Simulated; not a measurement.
# Pt6 slab, AgPt6 slab, Ag2Pt6 slab and more: relaxing the atoms, part 2 of 2

Aim: for Pt6 slab, AgPt6 slab, Ag2Pt6 slab and more, 6 runs in a chain (relaxing the atoms).

DFT PBE, scalar-relativistic, plane waves, PAW. The steps go on from the part before.

**5. Relaxing the atoms: Ag3Pt6 slab**

The input, input.yaml:

```yaml
crystal:
  lattice:
    - [2.7746870094, 0.0, 0.0]
    - [1.3873435047, 2.4029494377, 0.0]
    - [0.0, 0.0, 35.1241796504]
  atoms:
    - { symbol: Pt, position: [0.0, 0.0, 0.2419985345] }
    - { symbol: Pt, position: [0.3333333333, 0.3333333333, 0.3064989009] }
    - { symbol: Pt, position: [0.6666666667, 0.6666666667, 0.3709992672] }
    - { symbol: Pt, position: [0.0, 0.0, 0.4354996336] }
    - { symbol: Pt, position: [0.3333333333, 0.3333333333, 0.5] }
    - { symbol: Pt, position: [0.6666666667, 0.6666666667, 0.5645003664] }
    - { symbol: Ag, position: [0.0, 0.0, 0.6290007328] }
    - { symbol: Ag, position: [0.3333333333, 0.3333333333, 0.6935010991] }
    - { symbol: Ag, position: [0.6666666667, 0.6666666667, 0.7580014655] }
scf:
  occupations: { method: gaussian, width: 0.1 }
output:
  forces: true
  stress: false
  write_density: true
  write_potential: true
  elf: true
  volumetric_format: npy
hamiltonian:
  xc: pbe
efield:
  axis: 3
  dipole_correction: true
kpoints:
  mp_grid: { grid: [18, 18, 1] }
relax:
  f_tol: 0.01
```

Run with:

```
dft run input.yaml --threads 4 --pin off --max-ram 8192MiB --backend cpu --events-out ev --progress --plain --runs-dir out
```

The log of the run:

```text
Warning: RAYON_NUM_THREADS=4 ignored (pool sized by the plan → 4); use --threads N
Engine: dft, aarch64-unknown-linux-gnu
Pseudopotentials: kind: paw
Pseudopotential: Pt, paw, valence charge 18, recommended cutoff 420 eV (normal), Pt.paw
Pseudopotential: Ag, paw, valence charge 19, recommended cutoff 420 eV (normal), Ag.paw
Functional definition: PBE
  parameter kappa = 0.804
  parameter beta = 0.06672455060314922
  exchange = pbe_x(kappa = kappa, mu = beta*pi^2/3)
  correlation = pbe_c(beta = beta)
Crystal: 9 atoms, lattice volume = 234.188 Å³
Basis set: ecut = 420 eV, 4605 PW (Γ), exchange–correlation on 40×40×480 points (8 copies of the dense FFT grid, shifted against one another)
Bands: 99, of which v1, the nominal top of the filled ones, is band 83 counted from 1 (82 counted from 0)
Symmetry: 6 space group operations
Space group: P3m1 (ITA 156), of the structure as read, at distance tolerance 6.2e-5 Å
k-points: 37 of 324 (time reversal used)
Non-local potential: Pt, projectors of the file, l = 0: 3, l = 1: 2, l = 2: 2, l = 3: 1
Non-local potential: Ag, projectors of the file, l = 0: 3, l = 1: 2, l = 2: 2, l = 3: 1
PAW form: soft (Blöchl's): semilocal exchange-correlation on the pseudo side does not see the compensation charge
PAW one-centre angular grid: Pt, 590 points (default); XC on 64 Gauss nodes
PAW one-centre angular grid: Ag, 590 points (default); XC on 64 Gauss nodes
Initial density: superposition of atomic densities (neutral atoms: chi_scale 0, normalization atom), corrected by the library's trained network
Initial wavefunctions: pseudopotential atomic-orbital guess
Functional: x = pbe(κ = 0.804, μ = 0.2195149727645171), c = pbe(β = 0.06672455060314922)
SCF iter   1: F=—  HF=-97908.497088 eV  |F-HF|=—  |Δ(HF+E_count)|=         —  Δρ=1.33e-2  dr2=1.45e1  ethr=1.77e-3  p=0.046 e·Å  D=3.52e-2 V/Å  ΔV_dip=-1.24 eV  dr2_dipole=9.60e-1  V_vac-E_F(+/−)=3.89/5.12 eV  ⟨swp⟩=7.2  Hψ=14645  notcnv=0  defer=76
efield: sawtooth ramp at fractional position 0.9500 (placed from the atoms, in the widest stretch of the axis that holds none; the zero of the levels goes with the place), width 0.1000; the density the first Hamiltonian is built on has a dipole p = 0.046 e·Å; the dipole correction subtracts the counter field D = 3.52e-2 V/Å, which shifts the + side's vacuum level by -1.24 eV against the − side's; the planar-averaged density in the ramp window peaks in size at 2.1e-5 e/Å³
preconditioner: auto → LDOS  [metal: Δε(μ)=0.005 eV  Ē_g=8.820 eV  σ=0.100 eV  W_gap=0.03  n_scr=28 (ndim 8)  ℏωp=23.4 eV  f_vac=0.395  D(μ)=12.76/eV (n_scr^D=148)  β→1.0]
SCF iter   2: F=—  HF=-97908.401281 eV  |F-HF|=—  |Δ(HF+E_count)|=   9.58e-2  Δρ=4.23e-3  dr2=4.22e-1  ethr=1.77e-3  p=0.047 e·Å  D=3.66e-2 V/Å  ΔV_dip=-1.28 eV  dr2_dipole=2.71e-1  V_vac-E_F(+/−)=4.33/5.61 eV  ⟨swp⟩=1.5  Hψ=4291  notcnv=0  defer=152
SCF iter   3: F=—  HF=-97908.396260 eV  |F-HF|=—  |Δ(HF+E_count)|=   5.02e-3  Δρ=2.06e-3  dr2=6.40e-2  ethr=2.56e-4  p=0.038 e·Å  D=2.94e-2 V/Å  ΔV_dip=-1.03 eV  dr2_dipole=1.59e-2  V_vac-E_F(+/−)=4.54/5.58 eV  ⟨swp⟩=1.6  Hψ=3699  notcnv=0  defer=189
SCF iter   4: F=—  HF=-97908.395211 eV  |F-HF|=—  |Δ(HF+E_count)|=   1.05e-3  Δρ=1.19e-3  dr2=1.53e-2  ethr=3.88e-5  p=0.047 e·Å  D=3.60e-2 V/Å  ΔV_dip=-1.27 eV  dr2_dipole=9.83e-6  V_vac-E_F(+/−)=4.39/5.65 eV  ⟨swp⟩=2.4  Hψ=5143  notcnv=0  defer=184
SCF iter   5: F=—  HF=-97908.394110 eV  |F-HF|=—  |Δ(HF+E_count)|=   1.10e-3  Δρ=3.72e-4  dr2=2.48e-3  ethr=9.28e-6  p=0.044 e·Å  D=3.39e-2 V/Å  ΔV_dip=-1.19 eV  dr2_dipole=2.96e-5  V_vac-E_F(+/−)=4.45/5.64 eV  ⟨swp⟩=2.1  Hψ=4881  notcnv=0  defer=182
SCF iter   6: F=—  HF=-97908.394267 eV  |F-HF|=—  |Δ(HF+E_count)|=   1.57e-4  Δρ=1.83e-4  dr2=6.62e-4  ethr=1.50e-6  p=0.044 e·Å  D=3.42e-2 V/Å  ΔV_dip=-1.20 eV  dr2_dipole=3.97e-5  V_vac-E_F(+/−)=4.45/5.65 eV  ⟨swp⟩=1.9  Hψ=4882  notcnv=0  defer=158
SCF iter   7: F=—  HF=-97908.394264 eV  |F-HF|=—  |Δ(HF+E_count)|=   3.66e-6  Δρ=9.62e-5  dr2=1.05e-4  ethr=4.01e-7  p=0.044 e·Å  D=3.41e-2 V/Å  ΔV_dip=-1.20 eV  dr2_dipole=1.44e-7  V_vac-E_F(+/−)=4.45/5.65 eV  ⟨swp⟩=1.2  Hψ=3602  notcnv=0  defer=158
SCF iter   8: F=—  HF=-97908.394262 eV  |F-HF|=—  |Δ(HF+E_count)|=   1.43e-6  Δρ=3.73e-5  dr2=1.45e-5  ethr=6.38e-8  p=0.044 e·Å  D=3.40e-2 V/Å  ΔV_dip=-1.20 eV  dr2_dipole=1.27e-6  V_vac-E_F(+/−)=4.45/5.65 eV  ⟨swp⟩=1.5  Hψ=3855  notcnv=0  defer=158
SCF iter   9: F=—  HF=-97908.394263 eV  |F-HF|=—  |Δ(HF+E_count)|=   5.84e-7  Δρ=1.69e-5  dr2=2.69e-6  ethr=1.52e-9  p=0.044 e·Å  D=3.40e-2 V/Å  ΔV_dip=-1.20 eV  dr2_dipole=5.94e-8  V_vac-E_F(+/−)=4.45/5.65 eV  ⟨swp⟩=11.9  Hψ=30244  notcnv=0
SCF iter  10: F=-97908.394262 eV  HF=-97908.394263 eV  |F-HF|=5.66e-7  |Δ(HF+E_count)|=   7.49e-8  Δρ=1.10e-5  dr2=5.65e-7  ethr=1.52e-9  p=0.044 e·Å  D=3.40e-2 V/Å  ΔV_dip=-1.20 eV  dr2_dipole=7.97e-8  V_vac-E_F(+/−)=4.45/5.65 eV  ⟨swp⟩=11.0  Hψ=28423  notcnv=0
SCF 1 converged in 10 iterations: F = -97908.394262 eV  dr2 = 5.65e-7
relax step   1: F+E_penalty+E_count = -97908.39426216 eV  Δ(F+E_penalty+E_count) = +0.000e0 eV  max|allowed force component| = 9.720e-1 eV/Å  Δτ_max = 0.0000 Å  (10 SCF iters, dr2 threshold 2.50e-6 eV, accepted)
[... 13 lines left out ...]
relax step   2: F+E_penalty+E_count = -97908.56749517 eV  Δ(F+E_penalty+E_count) = -1.732e-1 eV  max|allowed force component| = 3.731e-1 eV/Å  Δτ_max = 0.1947 Å  (7 SCF iters, dr2 threshold 5.90e-5 eV, accepted)
[... 12 lines left out ...]
relax step   3: F+E_penalty+E_count = -97908.67701656 eV  Δ(F+E_penalty+E_count) = -1.095e-1 eV  max|allowed force component| = 1.561e-1 eV/Å  Δτ_max = 0.1917 Å  (8 SCF iters, dr2 threshold 8.70e-6 eV, accepted)
[... 12 lines left out ...]
relax step   4: F+E_penalty+E_count = -97908.72441720 eV  Δ(F+E_penalty+E_count) = -4.740e-2 eV  max|allowed force component| = 2.627e-2 eV/Å  Δτ_max = 0.2000 Å  (9 SCF iters, dr2 threshold 3.59e-6 eV, accepted)
[... 12 lines left out ...]
relax step   5: F+E_penalty+E_count = -97908.72519601 eV  Δ(F+E_penalty+E_count) = -7.788e-4 eV  max|allowed force component| = 1.903e-3 eV/Å  Δτ_max = 0.0327 Å  (9 SCF iters, accepted)
NSCF: frozen V_eff on 37 k-points
the band table was solved once a step of the walk had ended and its energy, with any forces and stress, was formed, with the checks that follow a solve (18951 applications of the Hamiltonian). They found nothing against the state; the energy, forces and stress were not computed again (output.eigenvalues in the input reference)
WARN: The output density's exchange-correlation potential varies sharply where the density is thin. Do not read a vacuum level from v_tot or v_xc, or from such a field of the output density. On a cell that repeats whose density bears no net charge and no dipole along the vacuum's axis use v_es (v_loc + v_h of the components); under efield.dipole_correction with no amplitude use v_es + v_field, which holds any external_charges[].barrier, or the levels of the report's work_function block, which leave it out; under a non-zero efield.amplitude the vacuum is tilted and has no level; on a cell that repeats and bears such a dipole with no correction it is tilted too, and efield.dipole_correction with no amplitude gives each side of its ramp a level where efield: is served; in a cell that repeats whose density bears a net charge (total_charge, or a fill off its count) it is curved and has none; of a slab under crystal.periodic whose density bears no net charge use v_es, which has a level on each side, short of where the two are joined; of another it falls or rises all the way out and has none; of a slab beside external_charges read slab_vacuum_level instead, which it has where they leave it neutral. The grid or the basis barely resolves most such structure, and the values can differ between equally converged runs; as a rule a tighter scf.convergence.dr2_threshold does not remove it. Where the density itself ripples (under the LDA too) a higher basis.ecutwfc lessens it. The files hold the spikes' plane waves up to the density's cutoff. Files: v_tot_of_output_density and the like, and their columns of v_z.tsv (output.write_potential); v_xc_of_output_density and the like, and their columns of v_comp_z.tsv (output.write_potential_components). Measured: with its Gaussian average of σ = 0.25 Å subtracted twice, the exchange-correlation potential is over 0.1 eV at 66 of the grid points where the equally averaged density (valence and model cores) is under 1e-3 e/Å³, and 0.154 eV at the most among them, at an averaged density of 9.7e-9 e/Å³. The input density's (outcome.potential() and, of a run that writes arrays, v_tot and v_xc) is over 0.1 eV, so measured, at 3 points of its own thin density, 0.118 eV at the most. See output.write_potential in the manual, Limitations
SCF converged after 9 iterations
Free energy (F): -97908.725196 eV
Harris-Foulkes:  -97908.725196 eV  (|F-HF|=1.16e-8)
Internal energy: -97908.663393 eV  (E = F + TS)
E sigma→0 (E₀):  -97908.694294 eV
Entropy (-TS):   -0.061803 eV (-6.867 meV/atom)
Fermi energy:    10.750453 eV
Dipole field:    D = 0.030852 V/Å  (p = 0.039929 e·Å, saw-weighted, corrected)
Work function:   Φ+ = 4.6130 eV   Φ− = 5.6967 eV
Levels:          The Fermi level and band energies are counted from a zero that moves with the ramp; work functions are not
--- Per-component energies (eV) ---
  E_band       = -3187.080665
  E_kinetic    = 5405.667715
  E_local      = -346845.017410  (includes V_loc(G=0)·N_el)
  E_nonlocal   = 1439.315250
  E_hartree    = 171149.261104
  E_xc         = -2123.973465
  E_vxc        = -2519.887275  (∫ρ·V_xc dr)
  E_paw        = -68429.793455  (= ΣΔE_a)
  E_vpaw       = -2965.036975  (= ΣTr[D̂ρ^β])
  E_aug_tail   = 0.002149  (compensation charges beyond the density's cutoff)
  E_efield     = 0.000616  (sawtooth field / dipole correction)
  E_vefield    = -0.662153  (∫n·V_field dr)
  E_ewald      = 141495.874104
  E_smearing   = -0.061803  (= −TS)
  E_closure    = 0.000000  (closes the sum)
  Σ components = -97908.725196   (vs F -97908.725196, Δ=0.00e0)
--- Forces (eV/Å), atoms counted from 1 ---
  atom   1  Pt     0.00000000    -0.00000000    -0.00026697
  atom   2  Pt     0.00000000    -0.00000000    -0.00002848
  atom   3  Pt    -0.00000000    -0.00000000    -0.00072263
  atom   4  Pt    -0.00000000     0.00000000    -0.00104933
  atom   5  Pt     0.00000000    -0.00000000     0.00190303
  atom   6  Pt    -0.00000000     0.00000000    -0.00005325
  atom   7  Ag    -0.00000000     0.00000000    -0.00027866
  atom   8  Ag     0.00000000     0.00000000    -0.00008325
  atom   9  Ag    -0.00000000     0.00000000     0.00057580
  max |Σ_I F_I| component: 3.74e-6 eV/Å
--- Band table (eV; the first three rows and the last of 37) ---
  k-point 0: bands = ["-87.6728", "-87.6457", "-87.6044", "-87.5838", "-87.4023", "-87.1670", "-81.4101", "-81.1854", "-81.1391", "-44.8621", "-44.8048", "-44.8048", "-44.6384", "-44.5750", "-44.5750", "-44.5631", "-44.5418", "-44.5418", "-42.0043", "-41.8763", "-41.7565", "-41.7410", "-41.7410", "-41.7087", "-41.7087", "-41.6788", "-41.6676", "-41.6676", "-41.6522", "-41.6522", "-41.5151", "-41.5151", "-41.4660", "-41.3203", "-41.3203", "-41.1381", "1.0589", "1.6836", "2.4318", "3.0694", "3.3653", "3.6090", "3.7928", "4.0501", "4.1659", "5.4905", "5.8234", "5.8234", "6.0440", "6.0440", "6.1203", "6.1203", "6.1706", "6.7806", "6.8088", "7.0058", "7.0139", "7.0139", "7.1409", "7.1409", "7.2460", "7.2460", "7.2981", "7.2981", "7.3419", "7.3419", "7.3914", "7.4376", "7.4376", "7.5463", "7.5463", "7.7778", "7.7778", "7.7992", "7.7992", "8.1227", "9.1752", "9.1876", "9.1876", "9.2956", "9.2956", "9.5729", "9.5729", "9.9940", "9.9940", "10.1845", "10.4334", "10.4334", "10.6990", "10.6990", "10.9442", "14.6936", "15.6198", "16.1191", "16.8432", "17.2134", "18.4299", "18.8169", "20.4002"]
[... 3 lines left out ...]
--- Relaxed structure (5 steps of the walk, 5 accepted, 0 SCFs on fresh bases) ---
  F+E_penalty+E_count = -97908.72519601 eV   max|allowed force component| = 1.903e-3 eV/Å
  atoms:
    - { symbol: Pt, position: [3.554985396643136e-34, -6.441571366821295e-34, 0.23195700160724553] }
    - { symbol: Pt, position: [0.3333333333333333, 0.33333333333333337, 0.2987972507390573] }
    - { symbol: Pt, position: [0.6666666666666666, 0.6666666666666667, 0.36480198981882006] }
    - { symbol: Pt, position: [-1.1755074429531258e-36, 1.0389631236808542e-34, 0.4308153191974] }
    - { symbol: Pt, position: [0.3333333333333333, 0.33333333333333337, 0.49718403818233087] }
    - { symbol: Pt, position: [0.6666666666666666, 0.6666666666666667, 0.5642702954821261] }
    - { symbol: Ag, position: [8.392672473335446e-35, -2.1669802293914955e-34, 0.6329710161659046] }
    - { symbol: Ag, position: [0.3333333333333333, 0.33333333333333337, 0.7035780525662115] }
    - { symbol: Ag, position: [0.6666666666666666, 0.6666666666666667, 0.7756250362409043] }
```

Wall time 3.8 min (4 threads of Arm Neoverse N1, shared host); peak memory 1.3 GiB.

Step by step:

```csv
step,energy from step 1 (eV/cell),largest force component (eV/Å)
1,0.0000,0.9720
2,-0.1732,0.3731
3,-0.2828,0.1561
4,-0.3302,0.0263
5,-0.3309,0.0019
```

Step 1 is the start.

Density in a lattice plane of the grid's cell (edges 2.77 and 35.12 Å, at 0.000 of the third edge), which holds Pt and Ag.

Ten even steps from '0' (0.00 e/Å³) to '9' (6.10 e/Å³):
```
000000
000000
000000
000000
000000
001210
940004
000000
001110
001310
630003
100000
001110
001310
740004
000000
000000
000000
000000
000000
```
Columns run along the first of these edges and rows up along the second, over one cell in 6 and 20 even steps from the bottom left corner. Atoms in the plane (fractional): Pt at (0.00, 0.23), Pt at (1.00, 0.43), Ag at (0.00, 0.63).

ELF in the same plane.

Ten even steps from ' ' (0.00) to '@' (0.58):
```
            
            
            
------------
::::::--::::
----++**++--
@@##--::--##
::::------::
----++++++--
====**##**==
@@%%==--==%%
======--====
----++++++--
====**##**==
@@%%==--==%%
++====--====
            
            
            
            
```
Columns run along the first of these edges and rows up along the second, over one cell in 6 and 20 even steps from the bottom left corner. Atoms in the plane (fractional): Pt at (0.00, 0.23), Pt at (1.00, 0.43), Ag at (0.00, 0.63).

Both are smooth fields of the valence electrons: close to the nuclei they are not physical.

**6. Relaxing the atoms: Ag5Pt6 slab**

The input, input.yaml:

```yaml
crystal:
  lattice:
    - [2.7746870094, 0.0, 0.0]
    - [1.3873435047, 2.4029494377, 0.0]
    - [0.0, 0.0, 39.655224563]
  atoms:
    - { symbol: Pt, position: [0.0, 0.0, 0.2143475442] }
    - { symbol: Pt, position: [0.3333333333, 0.3333333333, 0.2714780354] }
    - { symbol: Pt, position: [0.6666666667, 0.6666666667, 0.3286085265] }
    - { symbol: Pt, position: [0.0, 0.0, 0.3857390177] }
    - { symbol: Pt, position: [0.3333333333, 0.3333333333, 0.4428695088] }
    - { symbol: Pt, position: [0.6666666667, 0.6666666667, 0.5] }
    - { symbol: Ag, position: [0.0, 0.0, 0.5571304912] }
    - { symbol: Ag, position: [0.3333333333, 0.3333333333, 0.6142609823] }
    - { symbol: Ag, position: [0.6666666667, 0.6666666667, 0.6713914735] }
    - { symbol: Ag, position: [0.0, 0.0, 0.7285219646] }
    - { symbol: Ag, position: [0.3333333333, 0.3333333333, 0.7856524558] }
scf:
  occupations: { method: gaussian, width: 0.1 }
output:
  forces: true
  stress: false
hamiltonian:
  xc: pbe
efield:
  axis: 3
  dipole_correction: true
kpoints:
  mp_grid: { grid: [18, 18, 1] }
relax:
  f_tol: 0.01
```

Run with:

```
dft run input.yaml --threads 4 --pin off --max-ram 8192MiB --backend cpu --events-out ev --progress --plain --runs-dir out
```

The log of the run (excerpt; [...] marks lines left out):

```text
[...]
relax step   7: F+E_penalty+E_count = -113089.68257520 eV  Δ(F+E_penalty+E_count) = -5.092e-8 eV  max|allowed force component| = 7.177e-3 eV/Å  Δτ_max = 0.0000 Å  (2 SCF iters, accepted)
SCF converged after 2 iterations
Free energy (F): -113089.682575 eV
[...]
E sigma→0 (E₀):  -113089.648798 eV
Entropy (-TS):   -0.067554 eV (-6.141 meV/atom)
Fermi energy:    11.839861 eV
Dipole field:    D = 0.026972 V/Å  (p = 0.039410 e·Å, saw-weighted, corrected)
Work function:   Φ+ = 4.6419 eV   Φ− = 5.7116 eV
Levels:          The Fermi level and band energies are counted from a zero that moves with the ramp; work functions are not
[...]
--- Forces (eV/Å), atoms counted from 1 ---
  atom   1  Pt     0.00000000    -0.00000000     0.00250049
  atom   2  Pt    -0.00000000    -0.00000000     0.00499886
  atom   3  Pt     0.00000000     0.00000000     0.00437784
[...]
  atoms:
    - { symbol: Pt, position: [7.90511035510471e-19, -1.1673958657604418e-17, 0.2007413147387018] }
    - { symbol: Pt, position: [0.33333333333333337, 0.3333333333333333, 0.2599583375162657] }
    - { symbol: Pt, position: [0.6666666666666669, 0.6666666666666667, 0.31847760877421644] }
    - { symbol: Pt, position: [-6.859788689376942e-19, -8.720978848708087e-18, 0.37696800247528717] }
    - { symbol: Pt, position: [0.33333333333333337, 0.3333333333333333, 0.43586138515364836] }
    - { symbol: Pt, position: [0.6666666666666669, 0.6666666666666667, 0.49534891043668694] }
    - { symbol: Ag, position: [-3.1257480982200436e-18, -3.841440390143389e-18, 0.5563492406705074] }
    - { symbol: Ag, position: [0.33333333333333337, 0.3333333333333333, 0.6191138511025446] }
    - { symbol: Ag, position: [0.6666666666666669, 0.6666666666666667, 0.6824251126204829] }
    - { symbol: Ag, position: [-8.572300979370131e-18, 7.051665372156789e-18, 0.7455771042496158] }
    - { symbol: Ag, position: [0.33333333333333337, 0.3333333333333333, 0.8091791322620433] }
```

Wall time 5.5 min (4 threads of Arm Neoverse N1, shared host); peak memory 1.5 GiB.

The relaxation lowered the energy by 0.524 eV over 7 steps; the largest move was 0.93 Å.

**7. Relaxing the atoms: Ag7 slab**

The input, input.yaml:

```yaml
crystal:
  lattice:
    - [2.8892383079, 0.0, 0.0]
    - [1.444619154, 2.5021537723, 0.0]
    - [0.0, 0.0, 31.1543191995]
  atoms:
    - { symbol: Ag, position: [0.0, 0.0, 0.2728353634] }
    - { symbol: Ag, position: [0.3333333333, 0.3333333333, 0.3485569089] }
    - { symbol: Ag, position: [0.6666666667, 0.6666666667, 0.4242784545] }
    - { symbol: Ag, position: [0.0, 0.0, 0.5] }
    - { symbol: Ag, position: [0.3333333333, 0.3333333333, 0.5757215455] }
    - { symbol: Ag, position: [0.6666666667, 0.6666666667, 0.6514430911] }
    - { symbol: Ag, position: [0.0, 0.0, 0.7271646366] }
scf:
  occupations: { method: gaussian, width: 0.1 }
output:
  forces: true
  stress: false
hamiltonian:
  xc: pbe
efield:
  axis: 3
  dipole_correction: true
kpoints:
  mp_grid: { grid: [18, 18, 1] }
relax:
  f_tol: 0.01
```

Run with:

```
dft run input.yaml --threads 4 --pin off --max-ram 8192MiB --backend cpu --events-out ev --progress --plain --runs-dir out
```

The log of the run (excerpt; [...] marks lines left out):

```text
Warning: RAYON_NUM_THREADS=4 ignored (pool sized by the plan → 4); use --threads N
[...]
[... 3 set-up lines as earlier in the session ...]
[...]
Crystal: 7 atoms, lattice volume = 225.224 Å³
Basis set: ecut = 420 eV, 4413 PW (Γ), exchange–correlation on 40×40×432 points (8 copies of the dense FFT grid, shifted against one another)
Bands: 80, of which v1, the nominal top of the filled ones, is band 67 counted from 1 (66 counted from 0)
[... 1 set-up line as earlier in the session ...]
k-points: 37 of 324 (time reversal used)
[...]
SCF iter   1: F=—  HF=-53133.137172 eV  |F-HF|=—  |Δ(HF+E_count)|=         —  Δρ=1.07e-3  dr2=1.42e-2  ethr=1.77e-3  p=0.000 e·Å  D=4.72e-13 V/Å  ΔV_dip=-0.00 eV  dr2_dipole=3.24e-8  V_vac-E_F(+/−)=4.36/4.36 eV  ⟨swp⟩=6.8  Hψ=11466  notcnv=0  defer=76
[...]
  atom   4  Ag     0.00000000     0.00000000     0.00000045
  atom   5  Ag     0.00000000     0.00000000     0.00144276
  atom   6  Ag     0.00000000     0.00000000     0.00092978
  atom   7  Ag    -0.00000000    -0.00000000    -0.00250598
[...]
--- Relaxed structure (3 steps of the walk, 3 accepted, 0 SCFs on fresh bases) ---
  F+E_penalty+E_count = -53133.16688472 eV   max|allowed force component| = 2.506e-3 eV/Å
  atoms:
    - { symbol: Ag, position: [3.851859888774472e-34, -3.8421419719393964e-18, 0.26802121429752424] }
    - { symbol: Ag, position: [0.3333333333333333, 0.3333333333333333, 0.3454458725051869] }
    - { symbol: Ag, position: [0.6666666666666666, 0.6666666666666666, 0.4225956989008275] }
    - { symbol: Ag, position: [8.995575212133175e-34, -3.043164373759577e-25, 0.4999999996186958] }
    - { symbol: Ag, position: [0.3333333333333333, 0.3333333333333333, 0.5774043007876613] }
    - { symbol: Ag, position: [0.6666666666666666, 0.6666666666666666, 0.6545541279680518] }
    - { symbol: Ag, position: [-1.5407439555097887e-33, 3.842142147182018e-18, 0.7319787859220521] }
```

Wall time 59 s (4 threads of Arm Neoverse N1, shared host); peak memory 0.95 GiB.

Relaxation path:

| step | energy from step 1 (eV/cell) | largest force component (eV/Å) |
| --- | --- | --- |
| 1 | 0.0000 | 0.1532 |
| 2 | -0.0211 | 0.0385 |
| 3 | -0.0230 | 0.0025 |

Step 1 is the start.

**8. Summary of results**

What follows sums up all 2 parts.

```
step       system  energy (eV)  gap on the mesh (eV)     time
   2     Pt6 slab   -75136.891                  0.00     83 s
   3   AgPt6 slab   -82727.653                   n/a     85 s
   4  Ag2Pt6 slab   -90318.189                   n/a  2.1 min
   5  Ag3Pt6 slab   -97908.694                  0.00  3.8 min
   6  Ag5Pt6 slab  -113089.649                   n/a  5.5 min
   7     Ag7 slab   -53133.160                   n/a     59 s
```

Totals of different systems or levels have different zeros; only balanced differences at one level mean anything.

The runs treat Pt without spin-orbit coupling.
